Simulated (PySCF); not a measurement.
# EuH6O6 (-3): ligand-field states, part 2 of 2

PySCF 2.14.0. Atoms count from 0. Earlier steps stand in the parts before.

## 5. Ligand-field states: state-averaged CASSCF (axial bond length × 1.05) in water

What the job is given:

```
{"job": {"kind": "lf", "basis": {"metal": "x2c-TZVPall", "ligand": "x2c-SVPall"}, "nevpt": false, "solvent": "water", "roots": {"7": 7, "5": 140, "3": 113, "1": 123}, "reuse": true}, "charge": -3, "metal": "Eu", "open_shell": "f6"}
Eu     0.000000     0.000000     0.000000
O      0.000000     0.000000     2.432900
H      0.800000     0.000000     2.972900
O      0.000000     0.000000    -2.432900
H     -0.800000     0.000000    -2.972900
O      2.317000     0.000000     0.000000
H      2.857000     0.800000     0.000000
O     -2.317000     0.000000     0.000000
H     -2.857000    -0.800000     0.000000
O      0.000000     2.317000     0.000000
H      0.000000     2.857000     0.800000
O     -0.000000    -2.317000     0.000000
H     -0.000000    -2.857000    -0.800000
```

With the program's defaults for keys left out, this is: state-averaged CASSCF of the metal f shell, state-interaction spin-orbit coupling.

The program printed:

```text
basis functions 218, electrons 120, active (6e, 7o)
start from the orbitals of the previous structure
stage 1: DIIS on the effective Fock matrix, level shift 0.30
cycle   1  E = -11291.5344318288  dE = -1.129e+04  max|g| = 1.660e+01
cycle   2  E = -11292.9295110084  dE = -1.395e+00  max|g| = 4.181e-01
cycle   3  E = -11292.9872531482  dE = -5.774e-02  max|g| = 1.359e-01
cycle   4  E = -11292.8918466998  dE =  9.541e-02  max|g| = 4.548e-01
cycle   5  E = -11292.8586335569  dE =  3.321e-02  max|g| = 5.162e-01
cycle   6  E = -11292.8766834265  dE = -1.805e-02  max|g| = 4.716e-01
cycle   7  E = -11292.8702533963  dE =  6.430e-03  max|g| = 4.909e-01
cycle   8  E = -11292.8559647506  dE =  1.429e-02  max|g| = 5.101e-01
cycle   9  E = -11292.8340109800  dE =  2.195e-02  max|g| = 5.389e-01
cycle  10  E = -11292.7381922954  dE =  9.582e-02  max|g| = 6.290e-01
cycle  11  E = -11292.3666839546  dE =  3.715e-01  max|g| = 8.298e-01
cycle  12  E = -11291.0392241605  dE =  1.327e+00  max|g| = 1.797e+00
cycle  13  E = -11284.2554677030  dE =  6.784e+00  max|g| = 3.914e+00
cycle  14  E = -11276.0069065743  dE =  8.249e+00  max|g| = 5.656e+00
cycle  15  E = -11274.5556779517  dE =  1.451e+00  max|g| = 4.112e+00
stage 2: quasi-Newton rotations from the point of smallest gradient
cycle  17  E = -11293.0097209811  dE = -2.247e-02  max|g| = 3.596e-02
cycle  18  E = -11293.0112380005  dE = -1.517e-03  max|g| = 3.793e-02
cycle  19  E = -11293.0120204325  dE = -7.824e-04  max|g| = 2.882e-03
cycle  20  E = -11293.0120320105  dE = -1.158e-05  max|g| = 7.543e-04
cycle  21  E = -11293.0120335045  dE = -1.494e-06  max|g| = 3.117e-04
cycle  22  E = -11293.0120337446  dE = -2.400e-07  max|g| = 7.093e-05
cycle  23  E = -11293.0120337634  dE = -1.881e-08  max|g| = 2.168e-05
cycle  24  E = -11293.0120337655  dE = -2.134e-09  max|g| = 4.036e-06
converged average energy = -11293.0120337655

 mult deg   label        CASSCF/cm-1   NEVPT2/cm-1
   7   1   7Ag                 0.0
   7   1   7Ag               130.2
   7   1   7Ag               415.4
   7   1   7Ag               757.0
   7   1   7Ag               774.2
   7   1   7Ag               934.3
   7   1   7Ag              1070.5
   5   1   5Ag             24091.6
   5   1   5Ag             24147.6
   5   1   5Ag             24170.0
   5   1   5Ag             24283.2
   5   1   5Ag             24334.3
   5   1   5Ag             27196.5
   5   1   5Ag             27214.3
   5   1   5Ag             27229.7
   5   1   5Ag             27254.3
   5   1   5Ag             27264.8
   5   1   5Ag             27353.7
   5   1   5Ag             27384.9
   5   1   5Ag             27431.0
   5   1   5Ag             27626.5
   5   1   5Ag             27632.4
   5   1   5Ag             27655.0
   5   1   5Ag             28009.4
   5   1   5Ag             28036.8
   5   1   5Ag             28047.2
   5   1   5Ag             28068.6
   5   1   5Ag             28081.7
   5   1   5Ag             28115.5
   5   1   5Ag             28692.6
   5   1   5Ag             28693.1
   5   1   5Ag             28792.7
   5   1   5Ag             28816.4
   5   1   5Ag             28822.7
   5   1   5Ag             28845.1
   5   1   5Ag             29087.3
   5   1   5Ag             29168.9
   5   1   5Ag             29211.9
   5   1   5Ag             32887.4
   5   1   5Ag             32920.4
   5   1   5Ag             32947.8
   5   1   5Ag             33163.7
   5   1   5Ag             33190.8
   5   1   5Ag             33218.9
   5   1   5Ag             33528.2
   5   1   5Ag             33553.4
   5   1   5Ag             33634.3
   5   1   5Ag             33642.8
   5   1   5Ag             33664.2
   5   1   5Ag             37688.4
   5   1   5Ag             37755.5
   5   1   5Ag             37775.0
   5   1   5Ag             37840.6
   5   1   5Ag             37894.9
   5   1   5Ag             37958.0
   5   1   5Ag             37973.8
   5   1   5Ag             37979.2
   5   1   5Ag             38001.3
   5   1   5Ag             38021.4
   5   1   5Ag             38028.9

spin-orbit levels / cm-1
      0.00  x1  7Ag 0.23 7Ag 0.20 7Ag 0.12
    242.60  x1  7Ag 0.34 7Ag 0.28 7Ag 0.10
    394.62  x1  7Ag 0.23 7Ag 0.19 7Ag 0.18
    469.31  x1  7Ag 0.21 7Ag 0.20 7Ag 0.16
    868.12  x1  7Ag 0.26 7Ag 0.24 7Ag 0.22
    924.51  x1  7Ag 0.24 7Ag 0.23 7Ag 0.18
   1027.92  x1  7Ag 0.39 7Ag 0.16 7Ag 0.14
   1082.30  x1  7Ag 0.39 7Ag 0.13 7Ag 0.13
   1233.13  x1  7Ag 0.34 7Ag 0.20 7Ag 0.14
   1847.22  x1  7Ag 0.31 7Ag 0.24 7Ag 0.13
   1854.64  x1  7Ag 0.21 7Ag 0.19 7Ag 0.18
   1932.69  x1  7Ag 0.17 7Ag 0.17 7Ag 0.17
   1959.33  x1  7Ag 0.20 7Ag 0.17 7Ag 0.16
   1971.96  x1  7Ag 0.22 7Ag 0.18 7Ag 0.15
   2014.40  x1  7Ag 0.20 7Ag 0.18 7Ag 0.15
   2041.31  x1  7Ag 0.19 7Ag 0.19 7Ag 0.18
   2751.52  x1  7Ag 0.29 7Ag 0.23 7Ag 0.16
   2752.26  x1  7Ag 0.33 7Ag 0.29 7Ag 0.09
   2791.99  x1  7Ag 0.31 7Ag 0.24 7Ag 0.14
   3007.82  x1  7Ag 0.18 7Ag 0.18 7Ag 0.16
   3022.52  x1  7Ag 0.26 7Ag 0.19 7Ag 0.17
   3068.45  x1  7Ag 0.27 7Ag 0.26 7Ag 0.16
   3092.43  x1  7Ag 0.29 7Ag 0.17 7Ag 0.15
   3109.28  x1  7Ag 0.21 7Ag 0.19 7Ag 0.16
   3116.32  x1  7Ag 0.36 7Ag 0.21 7Ag 0.16
   3892.91  x1  7Ag 0.33 7Ag 0.24 7Ag 0.12
   3911.56  x1  7Ag 0.21 7Ag 0.19 7Ag 0.17
   3945.58  x1  7Ag 0.27 7Ag 0.22 7Ag 0.19
   3965.16  x1  7Ag 0.24 7Ag 0.18 7Ag 0.17
   4006.68  x1  7Ag 0.20 7Ag 0.20 7Ag 0.18
```


Warnings kept with the result: spin Hamiltonian not valid, low-lying orbital states.

Key values:

```tsv
quantity	value
spin-orbit constant ζ	1369 cm⁻¹
```

Powder susceptibility:

```tsv
T (K)	χT (cm³ K/mol)	μ(eff)
2	0.013	0.33
20	0.134	1.03
100	0.655	2.29
300	1.403	3.35
```

## 6. Ligand-field states: state-averaged CASSCF (axial bond length × 1.1) in water

Settings changed since step 5:

```diff
@@ -2,6 +2,6 @@
 Eu     0.000000     0.000000     0.000000
-O      0.000000     0.000000     2.432900
-H      0.800000     0.000000     2.972900
-O      0.000000     0.000000    -2.432900
-H     -0.800000     0.000000    -2.972900
+O      0.000000     0.000000     2.548700
+H      0.800000     0.000000     3.088700
+O      0.000000     0.000000    -2.548700
+H     -0.800000     0.000000    -3.088700
 O      2.317000     0.000000     0.000000
```

Level: state-averaged CASSCF of the metal f shell, state-interaction spin-orbit coupling.

The program printed:

```text
basis functions 218, electrons 120, active (6e, 7o)
start from the orbitals of the previous structure
stage 1: DIIS on the effective Fock matrix, level shift 0.30
cycle   1  E = -11292.7888654091  dE = -1.129e+04  max|g| = 6.661e+00
cycle   2  E = -11292.9927713301  dE = -2.039e-01  max|g| = 1.555e-01
cycle   3  E = -11292.9993529327  dE = -6.582e-03  max|g| = 7.300e-02
cycle   4  E = -11292.9343446037  dE =  6.501e-02  max|g| = 2.607e-01
cycle   5  E = -11292.7971788702  dE =  1.372e-01  max|g| = 6.306e-01
cycle   6  E = -11292.2562047750  dE =  5.410e-01  max|g| = 1.266e+00
cycle   7  E = -11291.3891617397  dE =  8.670e-01  max|g| = 1.831e+00
cycle   8  E = -11290.0111910568  dE =  1.378e+00  max|g| = 2.050e+00
cycle   9  E = -11287.7925539009  dE =  2.219e+00  max|g| = 2.981e+00
cycle  10  E = -11284.4211859460  dE =  3.371e+00  max|g| = 3.994e+00
cycle  11  E = -11280.5072527896  dE =  3.914e+00  max|g| = 4.612e+00
cycle  12  E = -11277.0423736255  dE =  3.465e+00  max|g| = 5.524e+00
cycle  13  E = -11274.6639151644  dE =  2.378e+00  max|g| = 5.034e+00
cycle  14  E = -11274.2992791247  dE =  3.646e-01  max|g| = 3.780e+00
cycle  15  E = -11275.9237309850  dE = -1.624e+00  max|g| = 5.274e+00
stage 2: quasi-Newton rotations from the point of smallest gradient
cycle  17  E = -11293.0050495796  dE = -5.697e-03  max|g| = 1.436e-02
cycle  18  E = -11293.0053691258  dE = -3.195e-04  max|g| = 1.677e-02
cycle  19  E = -11293.0055052487  dE = -1.361e-04  max|g| = 1.567e-03
cycle  20  E = -11293.0055071977  dE = -1.949e-06  max|g| = 3.540e-04
cycle  21  E = -11293.0055074710  dE = -2.733e-07  max|g| = 1.417e-04
cycle  22  E = -11293.0055075111  dE = -4.006e-08  max|g| = 3.039e-05
cycle  23  E = -11293.0055075147  dE = -3.574e-09  max|g| = 9.228e-06
converged average energy = -11293.0055075147

 mult deg   label        CASSCF/cm-1   NEVPT2/cm-1
   7   1   7Ag                 0.0
   7   1   7Ag               159.0
   7   1   7Ag               694.1
   7   1   7Ag               870.5
   7   1   7Ag               921.1
   7   1   7Ag              1064.0
   7   1   7Ag              1164.4
   5   1   5Ag             24192.8
   5   1   5Ag             24290.4
   5   1   5Ag             24317.5
   5   1   5Ag             24381.4
   5   1   5Ag             24476.8
   5   1   5Ag             27330.5
   5   1   5Ag             27349.0
   5   1   5Ag             27370.6
   5   1   5Ag             27388.0
   5   1   5Ag             27410.8
   5   1   5Ag             27483.1
   5   1   5Ag             27525.7
   5   1   5Ag             27581.8
   5   1   5Ag             27751.3
   5   1   5Ag             27761.7
   5   1   5Ag             27788.2
   5   1   5Ag             28104.0
   5   1   5Ag             28140.8
   5   1   5Ag             28155.5
   5   1   5Ag             28179.8
   5   1   5Ag             28203.5
   5   1   5Ag             28233.4
   5   1   5Ag             28759.3
   5   1   5Ag             28765.4
   5   1   5Ag             28937.4
   5   1   5Ag             28969.0
   5   1   5Ag             28972.0
   5   1   5Ag             29026.7
   5   1   5Ag             29197.5
   5   1   5Ag             29280.4
   5   1   5Ag             29354.9
   5   1   5Ag             33020.3
   5   1   5Ag             33053.9
   5   1   5Ag             33104.4
   5   1   5Ag             33288.6
   5   1   5Ag             33316.2
   5   1   5Ag             33360.5
   5   1   5Ag             33632.4
   5   1   5Ag             33679.2
   5   1   5Ag             33745.1
   5   1   5Ag             33754.5
   5   1   5Ag             33784.9
   5   1   5Ag             37814.9
   5   1   5Ag             37858.2
   5   1   5Ag             37871.2
   5   1   5Ag             37918.4
   5   1   5Ag             38064.5
   5   1   5Ag             38073.6
   5   1   5Ag             38086.2
   5   1   5Ag             38131.7
   5   1   5Ag             38144.6
   5   1   5Ag             38155.0
   5   1   5Ag             38161.5

spin-orbit levels / cm-1
      0.00  x1  7Ag 0.27 7Ag 0.24 7Ag 0.10
    178.53  x1  7Ag 0.37 7Ag 0.33 7Ag 0.08
    455.36  x1  7Ag 0.24 7Ag 0.22 7Ag 0.17
    532.16  x1  7Ag 0.24 7Ag 0.18 7Ag 0.13
    916.50  x1  7Ag 0.26 7Ag 0.24 7Ag 0.18
    982.87  x1  7Ag 0.26 7Ag 0.24 7Ag 0.17
   1041.32  x1  7Ag 0.35 7Ag 0.15 7Ag 0.15
   1103.87  x1  7Ag 0.35 7Ag 0.14 7Ag 0.13
   1352.21  x1  7Ag 0.25 7Ag 0.23 7Ag 0.18
   1822.63  x1  7Ag 0.35 7Ag 0.30 7Ag 0.10
   1924.04  x1  7Ag 0.22 7Ag 0.18 7Ag 0.17
   1961.64  x1  7Ag 0.28 7Ag 0.15 7Ag 0.13
   1979.18  x1  7Ag 0.20 7Ag 0.18 7Ag 0.17
   2012.26  x1  7Ag 0.19 7Ag 0.17 7Ag 0.16
   2072.54  x1  7Ag 0.23 7Ag 0.16 7Ag 0.16
   2105.52  x1  7Ag 0.23 7Ag 0.18 7Ag 0.18
   2825.11  x1  7Ag 0.25 7Ag 0.20 7Ag 0.15
   2828.51  x1  7Ag 0.35 7Ag 0.22 7Ag 0.11
   2865.17  x1  7Ag 0.26 7Ag 0.23 7Ag 0.16
   2993.96  x1  7Ag 0.23 7Ag 0.20 7Ag 0.16
   3006.64  x1  7Ag 0.25 7Ag 0.24 7Ag 0.19
   3120.97  x1  7Ag 0.31 7Ag 0.24 7Ag 0.15
   3148.78  x1  7Ag 0.29 7Ag 0.19 7Ag 0.16
   3167.37  x1  7Ag 0.21 7Ag 0.19 7Ag 0.17
   3180.36  x1  7Ag 0.30 7Ag 0.24 7Ag 0.22
   3865.87  x1  7Ag 0.37 7Ag 0.27 7Ag 0.13
   3904.67  x1  7Ag 0.38 7Ag 0.23 7Ag 0.13
   3961.79  x1  7Ag 0.20 7Ag 0.20 7Ag 0.19
   4005.65  x1  7Ag 0.27 7Ag 0.18 7Ag 0.17
   4081.40  x1  7Ag 0.29 7Ag 0.22 7Ag 0.20
```


Warnings kept with the result: spin Hamiltonian not valid, low-lying orbital states.

In short:

```tsv
quantity	value
spin-orbit constant ζ	1370 cm⁻¹
```

Powder susceptibility:

```tsv
T (K)	χT (cm³ K/mol)	μ(eff)
2	0.017	0.37
20	0.168	1.16
100	0.767	2.48
300	1.450	3.40
```

## 7. The runs side by side

From the CASSCF states (cm⁻¹; the spread is that of the fitted one-electron ligand-field levels):

```tsv
step	setting	ground state	next state	orbital spread	ζ	μ(eff), 300 K
2	as given	7Eg	7Ag at 161	1221	1368	3.33
3	axial bond length × 0.9	7Ag	7Ag at 824	2185	1364	3.60
4	axial bond length × 0.95	7Ag	7Ag at 368	1603	1366	3.40
5	axial bond length × 1.05	7Ag	7Ag at 130	1280	1369	3.35
6	axial bond length × 1.1	7Ag	7Ag at 159	1365	1370	3.40
```

## 8. Results

This closing draws on all 2 parts.

| quantity | value |
| --- | --- |
| spin-orbit constant ζ (step 2, state-averaged CASSCF in water) | 1368 cm⁻¹ |
| ground multiplicity, μ(eff) at 300 K (step 2, 6 donors at 2.32 Å) | 7, 3.33 μB |
| ground multiplicity, μ(eff) at 300 K (step 3, 6 donors at 2.09 to 2.32 Å) | 7, 3.60 μB |
| ground multiplicity, μ(eff) at 300 K (step 4, 6 donors at 2.20 to 2.32 Å) | 7, 3.40 μB |
| ground multiplicity, μ(eff) at 300 K (step 5, 6 donors at 2.32 to 2.43 Å) | 7, 3.35 μB |
| ground multiplicity, μ(eff) at 300 K (step 6, 6 donors at 2.32 to 2.55 Å) | 7, 3.40 μB |

In words: In step 2, χT goes from 0.01 at 2 K to 1.39 cm³ K/mol at 300 K, as higher levels fill or mix in. The spread of the ligand-field levels runs from 1221 cm⁻¹ (as given) to 2185 cm⁻¹ (axial bond length × 0.9); μ(eff) at 300 K: 3.33 to 3.60 μB.

Timing: 5 timed runs behind this (inputs of 13 atoms) needed 47 to 60 s of wall time each (median 53 s), on one thread of Arm Neoverse V1. The hosts were shared with other jobs, which can slow a run.
